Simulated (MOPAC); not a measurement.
# MNDO run of GeNH5 (SMILES [NH2][GeH3])

Aim: the vertical ionisation energy of GeNH5 at MNDO, from 2 runs. 

The results are computed with MOPAC 23.2.5.

4 further runs of the same task are left out: 4 set aside as unsound or not needed.

## (1) Starting point

GeNH5 has 7 atoms, charge 0, and is taken as a singlet. As SMILES, `[NH2][GeH3]`. Geometry: optimised at MNDO.

Bond lengths: N1–Ge2 1.835 Å, N1–H3 0.987 Å, N1–H4 0.987 Å, Ge2–H5 1.487 Å, Ge2–H6 1.491 Å, Ge2–H7 1.488 Å. Angles: N1–Ge2–H5 108.1°, N1–Ge2–H6 109.6°, N1–Ge2–H7 108.3°, Ge2–N1–H3 124.9°, Ge2–N1–H4 124.9°, H5–Ge2–H6 109.7°, H5–Ge2–H7 111.8°, H6–Ge2–H7 109.4°, H3–N1–H4 110.0°.

## (2) The harmonic vibrations at MNDO

The input, job.mop:

```
force thermo(200,600,200) singlet mndo aux(precision=6) threads=1
frequencies of GeH5N
[NH2][GeH3]
N     -0.151669 +1    -1.120017 +1     0.014811 +1
Ge     0.176139 +1     0.678802 +1    -0.141785 +1
H      0.425296 +1    -1.759663 +1     0.497597 +1
H     -0.965117 +1    -1.576809 +1    -0.308799 +1
H     -0.552634 +1     1.177921 +1    -1.338437 +1
H     -0.314863 +1     1.383291 +1     1.076669 +1
H      1.645391 +1     0.875746 +1    -0.269159 +1
```

Launch:

```bash
$ mopac job.mop
```

job.out:

```text
MOPAC v23.2.5
MNDO CALCULATION RESULTS
[...]
           Empirical Formula: H5 N Ge  =     7 atoms
      MOLECULAR POINT GROUP   :   C1
[...]
 DIPOLE           X         Y         Z       TOTAL
 POINT-CHG.     0.836    -0.024     0.061     0.838
 HYBRID        -1.030     0.002    -0.083     1.033
 SUM           -0.194    -0.022    -0.022     0.197
          GRADIENT NORM =   0.01719
[...]
          ZERO POINT ENERGY      30.310 KCAL/MOL
[...]
 FREQUENCY            83.05         Ge2 -- H 6         +28.1% (213.0%)      0.0%
[...]
 FREQUENCY           253.27         N 1 -- H 3         +39.6% ( 71.1%)      0.0%
[...]
 FREQUENCY          2078.59         Ge2 -- H 7         +50.6% ( 71.7%)     99.2%
[...]
 FREQUENCY          2111.45         Ge2 -- H 5         +44.0% ( 65.3%)     99.4%
[...]
 FREQUENCY          3696.38         N 1 -- H 3         +49.9% ( 72.2%)     97.3%
[...]
 FREQUENCY          3733.28         N 1 -- H 4         +50.1% ( 69.9%)     97.4%
[...]
   TEMP. (K)   PARTITION FUNCTION   H.O.F.    ENTHALPY  HEAT CAPACITY ENTROPY
                                   KCAL/MOL   CAL/MOLE    CAL/K/MOL  CAL/K/MOL
 298.00  VIB.     0.5237D+01                  1198.1745     8.7984     7.3109
         ROT.     0.1114D+05                   888.2803     2.9808    21.4986
         INT.     0.5835D+05                  2086.4548    11.7792    28.8096
         TRA.     0.8481D+27                  1480.4672     4.9680    39.4554
         TOT.                        2.783    3566.9219    16.7472    68.2650
 200.00  VIB.     0.2753D+01                   504.0180     5.3308     4.5325
         ROT.     0.6126D+04                   596.1613     2.9808    20.3100
[...]
           FORCE CONSTANT IN CARTESIAN COORDINATES (Millidynes/A)
    ATOM   CHEMICAL       X               Y               Z
   NUMBER   SYMBOL  FORCE CONSTANT  FORCE CONSTANT  FORCE CONSTANT
      1       N       10.158471       10.465368        0.387391
      2      Ge        5.681837        4.716452        4.335605
      3       H        3.140595        5.611626        0.023635
      4       H        3.144519        5.574955        0.057574
      5       H        0.534134        2.028153        0.572894
      6       H        0.562199        0.285639        2.233678
      7       H        0.537793        1.603713        0.984210
[...]
 * JOB ENDED NORMALLY *
[...]
```

Wall time 0.08 s (1 thread of Arm Neoverse V2, shared host).

## (3) The doublet cation: a single-point energy at MNDO

The input, run.mop:

```
MNDO DOUBLET CHARGE=1 DISP 1SCF AUX(PRECISION=9) THREADS=1


N     -0.151669 +1    -1.120017 +1     0.014811 +1
Ge     0.176139 +1     0.678802 +1    -0.141785 +1
H      0.425296 +1    -1.759663 +1     0.497597 +1
H     -0.965117 +1    -1.576809 +1    -0.308799 +1
H     -0.552634 +1     1.177921 +1    -1.338437 +1
H     -0.314863 +1     1.383291 +1     1.076669 +1
H      1.645391 +1     0.875746 +1    -0.269159 +1
```

Launch:

```bash
$ mopac run.mop
```

run.out:

```text
MOPAC v23.2.5
MNDO CALCULATION RESULTS
[...]
           Empirical Formula: H5 N Ge  =     7 atoms
      MOLECULAR POINT GROUP   :   C1
[...]
     SCF FIELD WAS ACHIEVED
[...]
                              SUM =        212.16614 KCAL/MOL = FINAL HEAT OF FORMATION
          TOTAL ENERGY            =       -349.22414 EV
          ELECTRONIC ENERGY       =       -851.91848 EV
          CORE-CORE REPULSION     =        502.69434 EV
          COSMO AREA              =         92.49 SQUARE ANGSTROMS
          COSMO VOLUME            =         78.10 CUBIC ANGSTROMS
          IONIZATION POTENTIAL    =         17.254589 EV
          ALPHA SOMO LUMO (EV)    =        -17.255 -5.299
          BETA  SOMO LUMO (EV)    =        -17.266 -8.442
          NO. OF ALPHA ELECTRONS  =          7
          NO. OF BETA  ELECTRONS  =          6
          MOLECULAR WEIGHT        =         91.6362         POINT GROUP:  C1
[...]
                             CARTESIAN COORDINATES
   1    N       -0.151669000    -1.120017000     0.014811000
   2   Ge        0.176139000     0.678802000    -0.141785000
   3    H        0.425296000    -1.759663000     0.497597000
   4    H       -0.965117000    -1.576809000    -0.308799000
   5    H       -0.552634000     1.177921000    -1.338437000
   6    H       -0.314863000     1.383291000     1.076669000
   7    H        1.645391000     0.875746000    -0.269159000
           Empirical Formula: H5 N Ge  =     7 atoms
      MOLECULAR POINT GROUP   :   C1
[...]
              NET ATOMIC CHARGES AND DIPOLE CONTRIBUTIONS
  ATOM NO.   TYPE          CHARGE      No. of ELECS.   s-Pop       p-Pop
    1          N          -0.151273        5.1513     1.59775     3.55352
    2         Ge           1.622474        2.3775     0.89917     1.47836
    3          H           0.218632        0.7814     0.78137
    4          H           0.219077        0.7809     0.78092
    5          H          -0.311935        1.3119     1.31193
    6          H          -0.288937        1.2889     1.28894
    7          H          -0.308038        1.3080     1.30804
 DIPOLE           X         Y         Z       TOTAL
 POINT-CHG.    -0.827    -4.149     0.538     4.265
 HYBRID        -0.231    -1.208     0.124     1.236
 SUM           -1.058    -5.357     0.662     5.501
[...]
                    (S**2)  =    0.758144
[...]
 * JOB ENDED NORMALLY *
[...]
```

It took 0.02 s on 1 thread of Arm Neoverse V2, shared host.

## (4) Outcome

Level: MNDO.

| quantity | value |
| --- | --- |
| run 2, MNDO: heat of formation | 2.8 kcal/mol |
| run 2, MNDO: lowest harmonic wavenumber | 83 cm⁻¹ |
| run 2, MNDO: highest harmonic wavenumber | 3733 cm⁻¹ |
| run 2, MNDO: zero-point energy | 126.8 kJ/mol |
| doublet cation: total energy | -12.83375 Eh |
| doublet cation: HOMO energy (over α and β) | -17.25 eV |
| doublet cation: LUMO energy (over α and β) | -8.44 eV |
| doublet cation: heat of formation | 212.2 kcal/mol |
| doublet cation: ⟨S²⟩ | 0.758 |
| vertical ionisation energy (to the doublet cation) | 9.080 eV |

What this shows: The vertical ionisation energy comes to 9.08 eV (876 kJ/mol). All 15 modes (run 2, MNDO) are real, so the shape is a minimum at this level.
